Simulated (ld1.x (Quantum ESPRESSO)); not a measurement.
# Iron: generating and testing an ultrasoft potential, part 2 of 2

Do these settings give a usable potential? It is generated, then checked for transferability, scattering, ghosts and hardness.

ld1.x (Quantum ESPRESSO) 7.5; PBEsol, scalar-relativistic. Earlier steps stand in the parts before.

### Step 3. Testing the new file in other configurations

The input, Fe.test.in:

```
 &input
   title='Fe', zed=26., rel=1, dft='PBESOL', iswitch=2,
   config='[Ar] 3d6 4s1 4p1'
 /
 &test
   file_pseudo='Fe.UPF', nconf=8,
   configts(1)='3d6 4s1 4p1',
   configts(2)='3d6 4s2 4p0',
   configts(3)='3d6 4s1 4p0',
   configts(4)='3d6 4s0 4p0',
   configts(5)='3d7 4s1 4p0',
   configts(6)='3d5 4s2 4p0',
   configts(7)='3d6.5 4s1.5 4p0',
   configts(8)='3d6 4s0 4p2'
 /
```

Launch:

```bash
ld1.x < Fe.test.in > Fe.test.out
```

Fe.test.out, the pseudopotential blocks, each with the warnings that came before it:

```text
     ---------------------- Testing the pseudopotential ----------------------

     Fe
     scalar relativistic calculation

     atomic number is 26.00   valence charge is  8.00
     dft =PBESOL   lsd =0 sic =0 latt =0  beta=0.20 tr2=1.0E-14
     mesh =1191 r(mesh) = 101.18024 xmin = -7.00 dx = 0.01250

     n l     nl             e AE (Ry)        e PS (Ry)    De AE-PS (Ry)
     3 2     3D   1( 6.00)       -0.67642       -0.67642        0.00000
     1 0     4S   1( 1.00)       -0.46829       -0.46829        0.00000
     2 1     4P   1( 1.00)       -0.15574       -0.15574        0.00000

     eps = 5.9E-17  iter =  4

     Etot =   -2542.222653 Ry,   -1271.111327 Ha,  -34588.701273 eV
     Etotps =   -50.849089 Ry,     -25.424544 Ha,    -691.837097 eV

     Ekin =      17.706206 Ry,       8.853103 Ha,     240.905204 eV
     Encl =     -93.283967 Ry,     -46.641984 Ha,   -1269.193034 eV
     Ehrt =      38.860920 Ry,      19.430460 Ha,     528.729750 eV
     Ecxc =     -19.874942 Ry,      -9.937471 Ha,    -270.412361 eV
     (Ecc =      -8.541239 Ry,      -4.270620 Ha,    -116.209480 eV)
     Epseu=       5.742695 Ry,       2.871347 Ha,      78.133344 eV

     ---------------------- End of pseudopotential test ----------------------

     BEWARE! Errors in PS-KS equations
     Warning: n=1, l=0 expected 0 nodes, found 2
     Warning: n=2, l=1 expected 0 nodes, found 2
     Warning: n=3, l=2 expected 0 nodes, found 1
     ---------------------- Testing the pseudopotential ----------------------

     Fe
     scalar relativistic calculation

     atomic number is 26.00   valence charge is  8.00
     dft =PBESOL   lsd =0 sic =0 latt =0  beta=0.20 tr2=1.0E-14
     mesh =1191 r(mesh) = 101.18024 xmin = -7.00 dx = 0.01250

     n l     nl             e AE (Ry)        e PS (Ry)    De AE-PS (Ry)
     3 2     3D   1( 6.00)       -0.55338       -0.04980       -0.50358  !
     1 0     4S   1( 2.00)       -0.39031       -0.07841       -0.31190  !
     2 1     4P   1( 0.00)       -0.09549       -0.09549        0.00000

     eps = 6.8E-16  iter = 17

     Etot =   -2542.526533 Ry,   -1271.263267 Ha,  -34592.835771 eV
     Etotps =    -8.996883 Ry,      -4.498441 Ha,    -122.408828 eV
     dEtot_ae =      -0.303880 Ry
     dEtot_ps =      41.852206 Ry,   Delta E=     -42.156086 Ry

     Ekin =      -0.455644 Ry,      -0.227822 Ha,      -6.199348 eV
     Encl =       0.000000 Ry,       0.000000 Ha,       0.000000 eV
     Ehrt =       0.000000 Ry,       0.000000 Ha,       0.000000 eV
     Ecxc =      -8.541239 Ry,      -4.270620 Ha,    -116.209480 eV
     (Ecc =      -8.541239 Ry,      -4.270620 Ha,    -116.209480 eV)

     ---------------------- End of pseudopotential test ----------------------

     ---------------------- Testing the pseudopotential ----------------------

     Fe
     scalar relativistic calculation

     atomic number is 26.00   valence charge is  8.00
     dft =PBESOL   lsd =0 sic =0 latt =0  beta=0.20 tr2=1.0E-14
     mesh =1191 r(mesh) = 101.18024 xmin = -7.00 dx = 0.01250

     n l     nl             e AE (Ry)        e PS (Ry)    De AE-PS (Ry)
     3 2     3D   1( 6.00)       -1.17477       -1.16933       -0.00545  !
     1 0     4S   1( 1.00)       -0.90596       -0.90643        0.00047
     2 1     4P   1( 0.00)       -0.53612       -0.53690        0.00079

     eps = 8.2E-16  iter =  7

     Etot =   -2541.883795 Ry,   -1270.941898 Ha,  -34584.090870 eV
     Etotps =   -50.509935 Ry,     -25.254967 Ha,    -687.222673 eV
     dEtot_ae =       0.338858 Ry
     dEtot_ps =       0.339154 Ry,   Delta E=      -0.000295 Ry

     Ekin =      17.492679 Ry,       8.746340 Ha,     238.000024 eV
     Encl =     -89.315086 Ry,     -44.657543 Ha,   -1215.193657 eV
     Ehrt =      35.192590 Ry,      17.596295 Ha,     478.819585 eV
     Ecxc =     -19.625663 Ry,      -9.812831 Ha,    -267.020744 eV
     (Ecc =      -8.541239 Ry,      -4.270620 Ha,    -116.209480 eV)
     Epseu=       5.745545 Ry,       2.872772 Ha,      78.172119 eV

     ---------------------- End of pseudopotential test ----------------------

     ---------------------- Testing the pseudopotential ----------------------

     Fe
     scalar relativistic calculation

     atomic number is 26.00   valence charge is  8.00
     dft =PBESOL   lsd =0 sic =0 latt =0  beta=0.20 tr2=1.0E-14
     mesh =1191 r(mesh) = 101.18024 xmin = -7.00 dx = 0.01250

     n l     nl             e AE (Ry)        e PS (Ry)    De AE-PS (Ry)
     3 2     3D   1( 6.00)       -1.88776       -1.88514       -0.00262
     1 0     4S   1( 0.00)       -1.46946       -1.47152        0.00206
     2 1     4P   1( 0.00)       -1.03466       -1.03742        0.00276

     eps = 1.7E-16  iter =  9

     Etot =   -2540.699320 Ry,   -1270.349660 Ha,  -34567.975261 eV
     Etotps =   -49.324280 Ry,     -24.662140 Ha,    -671.091012 eV
     dEtot_ae =       1.523334 Ry
     dEtot_ps =       1.524809 Ry,   Delta E=      -0.001475 Ry

     Ekin =      17.431288 Ry,       8.715644 Ha,     237.164751 eV
     Encl =     -83.424016 Ry,     -41.712008 Ha,   -1135.041555 eV
     Ehrt =      30.499293 Ry,      15.249647 Ha,     414.964026 eV
     Ecxc =     -19.259319 Ry,      -9.629659 Ha,    -262.036381 eV
     (Ecc =      -8.541239 Ry,      -4.270620 Ha,    -116.209480 eV)
     Epseu=       5.428474 Ry,       2.714237 Ha,      73.858147 eV

     ---------------------- End of pseudopotential test ----------------------

     BEWARE! Errors in PS-KS equations
     ---------------------- Testing the pseudopotential ----------------------

     Fe
     scalar relativistic calculation

     atomic number is 26.00   valence charge is  8.00
     dft =PBESOL   lsd =0 sic =0 latt =0  beta=0.20 tr2=1.0E-14
     mesh =1191 r(mesh) = 101.18024 xmin = -7.00 dx = 0.01250

     n l     nl             e AE (Ry)        e PS (Ry)    De AE-PS (Ry)
     3 2     3D   1( 7.00)       -0.28171       -0.02535       -0.25636  !
     1 0     4S   1( 1.00)       -0.31314       -0.08344       -0.22970  !
     2 1     4P   1( 0.00)       -0.06039       -0.06039        0.00000

     eps = 1.0E-16  iter = 14

     Etot =   -2542.585374 Ry,   -1271.292687 Ha,  -34593.636338 eV
     Etotps =    -8.802158 Ry,      -4.401079 Ha,    -119.759460 eV
     dEtot_ae =      -0.362721 Ry
     dEtot_ps =      42.046931 Ry,   Delta E=     -42.409651 Ry

     Ekin =      -0.260919 Ry,      -0.130459 Ha,      -3.549980 eV
     Encl =       0.000000 Ry,       0.000000 Ha,       0.000000 eV
     Ehrt =       0.000000 Ry,       0.000000 Ha,       0.000000 eV
     Ecxc =      -8.541239 Ry,      -4.270620 Ha,    -116.209480 eV
     (Ecc =      -8.541239 Ry,      -4.270620 Ha,    -116.209480 eV)

     ---------------------- End of pseudopotential test ----------------------

     Warning: convergence not achieved
     ---------------------- Testing the pseudopotential ----------------------

     Fe
     scalar relativistic calculation

     atomic number is 26.00   valence charge is  8.00
     dft =PBESOL   lsd =0 sic =0 latt =0  beta=0.20 tr2=1.0E-14
     mesh =1191 r(mesh) = 101.18024 xmin = -7.00 dx = 0.01250

     n l     nl             e AE (Ry)        e PS (Ry)    De AE-PS (Ry)
     3 2     3D   1( 5.00)       -1.58458       -1.51812       -0.06646  !
     1 0     4S   1( 2.00)       -1.03486       -2.92793        1.89308  !
     2 1     4P   1( 0.00)       -0.62423       -0.62423        0.00000

     eps = 3.0E-02  iter =201

     Etot =   -2541.480352 Ry,   -1270.740176 Ha,  -34578.601748 eV
     Etotps =   -21.987713 Ry,     -10.993857 Ha,    -299.158081 eV
     dEtot_ae =       0.742301 Ry
     dEtot_ps =      28.861375 Ry,   Delta E=     -28.119074 Ry

     Ekin =     -13.446474 Ry,      -6.723237 Ha,    -182.948601 eV
     Encl =       0.000000 Ry,       0.000000 Ha,       0.000000 eV
     Ehrt =       0.000000 Ry,       0.000000 Ha,       0.000000 eV
     Ecxc =      -8.541239 Ry,      -4.270620 Ha,    -116.209480 eV
     (Ecc =      -8.541239 Ry,      -4.270620 Ha,    -116.209480 eV)

     ---------------------- End of pseudopotential test ----------------------

     BEWARE! Errors in PS-KS equations
     ---------------------- Testing the pseudopotential ----------------------

     Fe
     scalar relativistic calculation

     atomic number is 26.00   valence charge is  8.00
     dft =PBESOL   lsd =0 sic =0 latt =0  beta=0.20 tr2=1.0E-14
     mesh =1191 r(mesh) = 101.18024 xmin = -7.00 dx = 0.01250

     n l     nl             e AE (Ry)        e PS (Ry)    De AE-PS (Ry)
     3 2     3D   1( 6.50)       -0.40466       -0.03642       -0.36824  !
     1 0     4S   1( 1.50)       -0.34942       -0.08038       -0.26904  !
     2 1     4P   1( 0.00)       -0.07665       -0.07665        0.00000

     eps = 7.4E-17  iter = 14

     Etot =   -2542.580272 Ry,   -1271.290136 Ha,  -34593.566918 eV
     Etotps =    -8.898530 Ry,      -4.449265 Ha,    -121.070669 eV
     dEtot_ae =      -0.357618 Ry
     dEtot_ps =      41.950559 Ry,   Delta E=     -42.308177 Ry

     Ekin =      -0.357291 Ry,      -0.178645 Ha,      -4.861189 eV
     Encl =       0.000000 Ry,       0.000000 Ha,       0.000000 eV
     Ehrt =       0.000000 Ry,       0.000000 Ha,       0.000000 eV
     Ecxc =      -8.541239 Ry,      -4.270620 Ha,    -116.209480 eV
     (Ecc =      -8.541239 Ry,      -4.270620 Ha,    -116.209480 eV)

     ---------------------- End of pseudopotential test ----------------------

     ---------------------- Testing the pseudopotential ----------------------

     Fe
     scalar relativistic calculation

     atomic number is 26.00   valence charge is  8.00
     dft =PBESOL   lsd =0 sic =0 latt =0  beta=0.20 tr2=1.0E-14
     mesh =1191 r(mesh) = 101.18024 xmin = -7.00 dx = 0.01250

     n l     nl             e AE (Ry)        e PS (Ry)    De AE-PS (Ry)
     3 2     3D   1( 6.00)       -0.78319       -0.78914        0.00595  !
     1 0     4S   1( 0.00)       -0.53062       -0.53064        0.00002
     2 1     4P   1( 2.00)       -0.20327       -0.20318       -0.00009

     eps = 7.5E-15  iter = 13

     Etot =   -2541.902569 Ry,   -1270.951284 Ha,  -34584.346299 eV
     Etotps =   -50.528934 Ry,     -25.264467 Ha,    -687.481176 eV
     dEtot_ae =       0.320085 Ry
     dEtot_ps =       0.320154 Ry,   Delta E=      -0.000070 Ry

     Ekin =      17.971905 Ry,       8.985952 Ha,     244.520221 eV
     Encl =     -92.317069 Ry,     -46.158535 Ha,   -1256.037716 eV
     Ehrt =      38.055612 Ry,      19.027806 Ha,     517.772982 eV
     Ecxc =     -19.791638 Ry,      -9.895819 Ha,    -269.278954 eV
     (Ecc =      -8.541239 Ry,      -4.270620 Ha,    -116.209480 eV)
     Epseu=       5.552256 Ry,       2.776128 Ha,      75.542291 eV

     ---------------------- End of pseudopotential test ----------------------
```

4 tests gave no usable energy difference (3d6 4s2 4p0; 3d7 4s1 4p0; 3d5 4s2 4p0; 3d6.5 4s1.5 4p0).

Excitation and ionisation energies from 3d6 4s1 4p1, with the error of the potential.

| valence configuration | charge | ΔE all-electron (eV) | error AE − PS (meV) |
| --- | --- | --- | --- |
| 3d6 4s1 4p0 | +1 | 4.610 | -4.0 |
| 3d6 4s0 4p0 | +2 | 20.726 | -20 |
| 3d6 4s0 4p2 | 0 | 4.355 | -1.0 |

### Step 4. Logarithmic derivatives

Taken from the files of the generation run. The phase is arctan(r·u′/u) with u = r·R, unwrapped, with energies in Ry. A pole is an energy at which the radial function vanishes at the test radius. The pseudo phase is shifted by a multiple of π to meet the all-electron one at the reference energy. Levels narrower than the energy grid can be missing from the poles. The last column is the largest difference on the grid between −1 and +1 Ry.

| channel | radius (bohr) | reference (Ry) | poles AE | poles PS | window around the reference with phases within 0.05 rad (Ry) | largest difference near zero (rad) |
| --- | --- | --- | --- | --- | --- | --- |
| s | 2.89 | -0.47 | 0.74 | 0.74 | below 3.0 | 0.005 |
| p | 2.89 | -0.16 | 1.60 | 1.61 | below 3.6 | 0.001 |
| d | 2.89 | -0.68 | -0.60, 3.16 | -0.60, 4.22 | below 0.2 | 0.278 |

Phases (rad) along the scan:

| E (Ry) | d AE | d PS | p AE | p PS |
| --- | --- | --- | --- | --- |
| -3.00 | 1.373 | 1.374 | 1.354 | 1.352 |
| -2.52 | 1.355 | 1.356 | 1.329 | 1.328 |
| -2.04 | 1.330 | 1.332 | 1.295 | 1.294 |
| -1.56 | 1.291 | 1.295 | 1.242 | 1.241 |
| -1.08 | 1.200 | 1.208 | 1.149 | 1.148 |
| -0.60 | -1.581 | -1.577 | 0.932 | 0.932 |
| -0.12 | -1.899 | -1.874 | 0.163 | 0.163 |
| 0.36 | -2.084 | -2.012 | -1.027 | -1.028 |
| 0.84 | -2.543 | -2.265 | -1.383 | -1.383 |
| 1.32 | -3.735 | -2.949 | -1.520 | -1.520 |
| 1.80 | -4.353 | -3.943 | -1.600 | -1.599 |
| 2.28 | -4.556 | -4.354 | -1.664 | -1.661 |
| 2.76 | -4.656 | -4.519 | -1.731 | -1.723 |
| 3.24 | -4.723 | -4.608 | -1.823 | -1.803 |
| 3.72 | -4.779 | -4.666 | -1.996 | -1.936 |
| 4.20 | -4.838 | -4.711 | -2.512 | -2.259 |
| 4.68 | -4.917 | -4.751 | -3.798 | -3.298 |

### Step 5. Cutoff and ghost test in a Bessel basis

This step uses the generator's waves and projectors in a separate script. Basis: spherical Bessel functions vanishing at 20 bohr, q² up to the cutoff; potential fixed at the reference.

Even at 400 Ry an occupied level stays 494 mRy from its reference, so no cutoffs are read; the levels have long settled, so the basis size isn't the cause: the level found isn't the valence state, or the test fails for this file. The ghost test is not conclusive.

### Step 6. Results

This closing draws on all 2 parts.

| quantity | value |
| --- | --- |
| cutoffs | not determined |
| bound ghosts | not determined |
| largest test error (AE − PS) | -20 meV, for 3d6 4s0 4p0 (4 tests unsolved) |
| largest phase difference near zero energy, channels read | 0.278 rad |
| lowest eigenvalue of the overlap (Bessel basis) | 0.511 (p) |

In words: The worst unpolarised test, 3d6 4s0 4p0, is off by 20 meV on 20.7 eV; by total energies transferability rates as good where solved. Of the tests 4 gave no usable energy difference, which is a warning in itself. Even at 400 Ry an occupied level stays 494 mRy from its reference, so no cutoffs are read; the levels have long settled, so the basis size isn't the cause: the level found isn't the valence state, or the test fails for this file. Ghosts could not be judged. Of the channels read, d scatters worst near zero energy, by up to 0.28 rad. These are tests on the free atom; a crystal test is still owed.

Run time: the calculation behind this took 2.7 s of wall time on one thread (processor not recorded).
